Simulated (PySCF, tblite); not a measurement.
**C₆H₆Cl₂Si: geometry, infrared bands and NMR shifts**

What infrared bands and NMR shifts should C₆H₆Cl₂Si (`C=C1C=C([SiH](Cl)Cl)C1=C`) show?

Computed with tblite 0.8.0 and PySCF 2.14.0, with density-fitted response routines of our own, on a single molecule in the gas phase. Atoms are numbered from 0 throughout.

## Step 1: The starting structure

15 atoms, charge 0, multiplicity 1; geometry from: force field or distance geometry start.

Bonds of the start (Å): C0–C1 1.31, C1–C2 1.48, C2–C3 1.34, C3–Si4 1.85, Si4–Cl5 2.11, Si4–Cl6 2.07, C3–C7 1.45, C7–C8 1.32, C7–C1 1.47, C0–H9 1.10, C0–H10 1.08, C2–H11 1.08, Si4–H12 1.48, C8–H13 1.08, C8–H14 1.10.

## Step 2: Optimising the geometry with GFN2-xTB

The job: settings as JSON, then the geometry in Å.

```
{"job": {"kind": "relax", "xc": "GFN2-xTB", "basis": "xTB"}, "charge": 0, "multiplicity": 1}
C     -2.400300    -1.049800    -0.732800
C     -1.164000    -0.732300    -0.432100
C      0.172000    -1.359000    -0.432000
C      0.745600    -0.246700     0.044700
Si     2.453900     0.270400     0.520700
Cl     3.025600     2.000700    -0.550000
Cl     3.851700    -1.240300     0.265500
C     -0.514700     0.467000     0.114400
C     -0.973200     1.650500     0.467200
H     -2.556700    -2.066500    -1.116600
H     -3.247700    -0.392500    -0.630000
H      0.543300    -2.328300    -0.721500
H      2.356000     0.697300     1.935500
H     -2.014500     1.924300     0.396100
H     -0.281500     2.413300     0.849100
```

The run is started by

```
$ OMP_NUM_THREADS=1 python probes_run.py task.json out
```

This one command runs all jobs of the session in turn.

**Question.** This job is followed by: GFN2-xTB harmonic vibrations, gas phase; GIAO PBE0/pcSseg-1 NMR shielding, non-relativistic, gas phase. Predict these results of the whole session: strongest single infrared mode (GFN2-xTB); zero-point energy (GFN2-xTB); 13C shifts against TMS (PBE0/pcSseg-1); 1H shifts against TMS (PBE0/pcSseg-1); 29Si shifts against TMS (PBE0/pcSseg-1); 35Cl shifts against HCl (PBE0/pcSseg-1, means over atoms taken as alike); surface potential, least and greatest.

**Answer**, as computed:

| quantity | value |
| --- | --- |
| strongest single infrared mode (GFN2-xTB) | 635 cm⁻¹, 270 km/mol |
| zero-point energy (GFN2-xTB) | 60.1 kcal/mol |
| 13C shifts against TMS (PBE0/pcSseg-1) | 167.8, 162.9, 155.3, 154.8, 105.7, 102.8 ppm |
| 1H shifts against TMS (PBE0/pcSseg-1) | 7.78, 6.04, 5.23, 5.22, 5.20, 5.09 ppm |
| 29Si shifts against TMS (PBE0/pcSseg-1) | -7.2 ppm |
| 35Cl shifts against HCl (PBE0/pcSseg-1, means over atoms taken as alike) | 48 ppm |
| surface potential, least and greatest | -0.53 V and 1.20 V |

In words: The optimisation took 55 steps and gained 0.235 eV; among the close pairs (by a distance rule), Si4–Cl5 changed most, from 2.114 to 2.022 Å. All 39 modes are real, so the xTB geometry is a minimum. The strongest single mode, at 635 cm⁻¹, moves mainly H12. GFN2-xTB is a fitted tight-binding method: band positions and strengths are rough. Its intensities can rank the bands wrongly. H11 (hydrogen on an alkene CH) lies farthest downfield among hydrogen, at 7.78 ppm; attached to an sp2 carbon and in the plane of the double bond. At PBE0/pcSseg-1: Shielding is most anisotropic at C2 (span 239 ppm, paramagnetic term -232 ppm). By nearest atom (PBE0/pcSseg-1), the HOMO sits on C2, C3 about 22 % each; C8 16 % and the LUMO on C2, C3 about 25 % each; C0 13 %.

Wall time with 15 atoms in the input: PBE0/pcSseg-1 NMR shielding in PySCF, 33 s, on one thread of Intel Xeon 6975P-C. Time covers all that its run computed. The hosts were shared, so the times are rough.
